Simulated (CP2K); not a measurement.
# B3H3O3 (SMILES B1OBOBO1): GFN2-xTB

What is the energy change on altering one bond length of B3H3O3 at GFN2-xTB? 

Program for the calculation: CP2K 2026.2.

4 further runs of the same task are left out: 3 that didn't finish, 1 set aside as unsound or not needed.

## Step 1: The system as given

B3H3O3 has 9 atoms, charge 0, and is taken as a singlet. As SMILES, `B1OBOBO1`. The coordinates come from a PBE0-D4/def2-TZVP relaxation. This is one conformer, not always the lowest.

Bond lengths: B1–O2 1.372 Å, O2–B3 1.372 Å, B3–O4 1.372 Å, O4–B5 1.372 Å, B1–O6 1.372 Å, B5–O6 1.372 Å, B1–H7 1.190 Å, B3–H8 1.190 Å, B5–H9 1.190 Å. Some angles: B1–O2–B3 120.3°, O2–B1–O6 119.7°, O2–B3–O4 119.7°, B3–O4–B5 120.3°, O4–B5–O6 119.7°, B1–O6–B5 120.3°, O2–B1–H7 120.2°, O6–B1–H7 120.2°, O2–B3–H8 120.2°, O4–B3–H8 120.2°.

## Step 2: A single-point energy at GFN2-xTB

Input file run.inp:

```
&GLOBAL
  PROJECT_NAME run
  RUN_TYPE ENERGY
  PRINT_LEVEL MEDIUM
&END GLOBAL

&FORCE_EVAL
  METHOD QS
  &DFT
    # Quickstep
    &QS
      METHOD XTB
      EPS_DEFAULT 1.0E-10
      &XTB
        GFN_TYPE TBLITE
        &TBLITE
          METHOD GFN2
        &END TBLITE
        CHECK_ATOMIC_CHARGES F
      &END XTB
    &END QS
    &POISSON
      PERIODIC NONE
      POISSON_SOLVER ANALYTIC
    &END POISSON
    # SCF settings
    &SCF
      SCF_GUESS ATOMIC
      EPS_SCF 1.0E-06
      MAX_SCF 150
      ADDED_MOS 2
      &DIAGONALIZATION
        ALGORITHM STANDARD
      &END DIAGONALIZATION
      &MIXING
        METHOD DIRECT_P_MIXING
        ALPHA 0.4
      &END MIXING
      &SMEAR ON
        METHOD FERMI_DIRAC
        ELECTRONIC_TEMPERATURE [K] 300
      &END SMEAR
    &END SCF
    # extra output
    &PRINT
      &MOMENTS
        PERIODIC F
        REFERENCE COM
        MAX_MOMENT 1
      &END MOMENTS
      &MO ON
        ENERGIES T
        OCCUPATION_NUMBERS T
        NDIGITS 6
        &EACH
          QS_SCF 0
        &END EACH
        ADD_LAST NUMERIC
      &END MO
      &HIRSHFELD OFF
      &END HIRSHFELD
    &END PRINT
  &END DFT
  # atoms, cell and kinds
  &SUBSYS
    # vacuum box
    &CELL
      ABC 15.7 16.2 14
      PERIODIC NONE
    &END CELL
    &COORD
      B      1.301600     0.115800    -0.424700
      O      0.612800    -1.053500    -0.624800
      B     -0.686900    -1.172700    -0.202300
      O     -1.297400    -0.115400     0.423200
      B     -0.614800     1.056900     0.626900
      O      0.684600     1.168900     0.201600
      H      2.429300     0.216200    -0.792600
      H     -1.281900    -2.188700    -0.377500
      H     -1.147300     1.972500     1.170100
    &END COORD
    &TOPOLOGY
      &CENTER_COORDINATES
      &END CENTER_COORDINATES
    &END TOPOLOGY
  &END SUBSYS
&END FORCE_EVAL
```

Started as:

```console
$ OMP_NUM_THREADS=1 cp2k.psmp -i run.inp -o run.out
```

Log:

```text
CP2K| version string:                                       CP2K version 2026.2
[...]
 GLOBAL| Method name                                                        CP2K
[...]
 GLOBAL| Run type                                                         ENERGY
[...]
                             - Atoms:                                          9
[...]
                             - Spherical basis functions:                     27
[...]
 Number of electrons:                                                         30
[...]
  *** SCF run converged in    14 steps ***
[...]
  Fermi energy:                                                -0.26399959093455
[...]
 TB_DIPOLE| Moment [Debye]         -0.00057143      -0.00032266      -0.00021331
 TB_DIPOLE| Derivative [a.u.]       0.00000000       0.00000000       0.00000000
[...]
 ENERGY| Total FORCE_EVAL ( QS ) energy [hartree]            -17.705871147126601
[...]
```

It took 1.6 s on 1 thread of Intel Xeon at 2.70GHz, shared host; peak memory 0.28 GiB.

## Step 3: The distorted shape, same level

Input file job.inp:

```
&GLOBAL
    PROJECT job
    RUN_TYPE ENERGY
    PRINT_LEVEL MEDIUM
&END GLOBAL

&FORCE_EVAL
    METHOD Quickstep
    &DFT
        CHARGE 0
        MULTIPLICITY 1
        &QS
            METHOD XTB
            EPS_DEFAULT 1.0E-10
            &XTB
                GFN_TYPE TBLITE
                &TBLITE
                    METHOD GFN2
                &END TBLITE
                CHECK_ATOMIC_CHARGES F
            &END XTB
        &END QS
        &POISSON
            PERIODIC NONE
            POISSON_SOLVER ANALYTIC
        &END POISSON
        &SCF
            SCF_GUESS ATOMIC
            EPS_SCF 1.0E-06
            MAX_SCF 150
            ADDED_MOS 2
            &DIAGONALIZATION
                ALGORITHM STANDARD
            &END DIAGONALIZATION
            &MIXING
                METHOD DIRECT_P_MIXING
                ALPHA 0.4
            &END MIXING
            &SMEAR ON
                METHOD FERMI_DIRAC
                ELECTRONIC_TEMPERATURE [K] 300
            &END SMEAR
        &END SCF
        ! extra output
        &PRINT
            &MOMENTS
                PERIODIC F
                REFERENCE COM
                MAX_MOMENT 1
            &END MOMENTS
            &MO ON
                ENERGIES T
                OCCUPATION_NUMBERS T
                NDIGITS 6
                &EACH
                    QS_SCF 0
                &END EACH
                ADD_LAST NUMERIC
            &END MO
            &HIRSHFELD OFF
            &END HIRSHFELD
        &END PRINT
    &END DFT
    ! atoms, cell and kinds
    &SUBSYS
        &CELL
            ABC [angstrom] 15.8 16.6 14.2
            PERIODIC NONE
        &END CELL
        &COORD
            B      1.567835    -0.341975    -0.696285
            O      0.879035    -1.511275    -0.896385
            B     -0.420665    -1.630475    -0.473885
            O     -1.031165    -0.573175     0.151615
            B     -0.348565     0.599125     0.355315
            O      0.950835     0.711125    -0.069985
            H      2.695535    -0.241575    -1.064185
            H     -1.015665    -2.646475    -0.649085
            H     -1.147300     1.972500     1.170100
        &END COORD
        &TOPOLOGY
            &CENTER_COORDINATES
            &END CENTER_COORDINATES
        &END TOPOLOGY
    &END SUBSYS
&END FORCE_EVAL
```

Started as:

```console
$ OMP_NUM_THREADS=1 cp2k.psmp -i job.inp -o job.out
```

Log:

```text
CP2K| version string:                                       CP2K version 2026.2
[...]
 GLOBAL| Method name                                                        CP2K
[...]
 GLOBAL| Run type                                                         ENERGY
[...]
                             - Atoms:                                          9
[...]
                             - Spherical basis functions:                     27
[...]
 Number of electrons:                                                         30
[...]
  *** SCF run converged in    16 steps ***
[...]
  Fermi energy:                                                -0.27225984888199
[...]
 TB_DIPOLE| Moment [Debye]          0.54669054      -0.94119281      -0.55838377
 TB_DIPOLE| Derivative [a.u.]       0.00000000       0.00000000       0.00000000
[...]
 ENERGY| Total FORCE_EVAL ( QS ) energy [hartree]            -17.644472732147850
[...]
```

Wall time 1.4 s (1 thread of Intel Xeon at 2.70GHz, shared host); peak memory 0.28 GiB.

## Step 4: Summary of results

Level: GFN2-xTB.

```
                                                         quantity          value
                                        first shape: total energy   -17.70587 Eh
           first shape: dipole moment (from atomic charges alone)         0.00 D
                                         first shape: HOMO energy      -11.89 eV
                                         first shape: LUMO energy       -6.27 eV
                                       first shape: HOMO–LUMO gap        5.62 eV
                                   first shape: dispersion energy  -11.83 kJ/mol
                                    distorted shape: total energy   -17.64447 Eh
       distorted shape: dipole moment (from atomic charges alone)         1.22 D
                                     distorted shape: HOMO energy      -11.25 eV
                                     distorted shape: LUMO energy       -6.51 eV
                                   distorted shape: HOMO–LUMO gap        4.74 eV
                               distorted shape: dispersion energy  -13.72 kJ/mol
energy change with the B5–H9 bond stretched from 1.190 to 1.786 Å       1.671 eV
```

In words: With the B5–H9 bond stretched from 1.190 to 1.786 Å the energy rises by 1.67 eV (39 kcal/mol). The first shape isn't relaxed at this level, so the change isn't measured from a minimum. The dipole (distorted shape) comes from point charges on the atoms alone, without atomic dipoles, so it is partial.
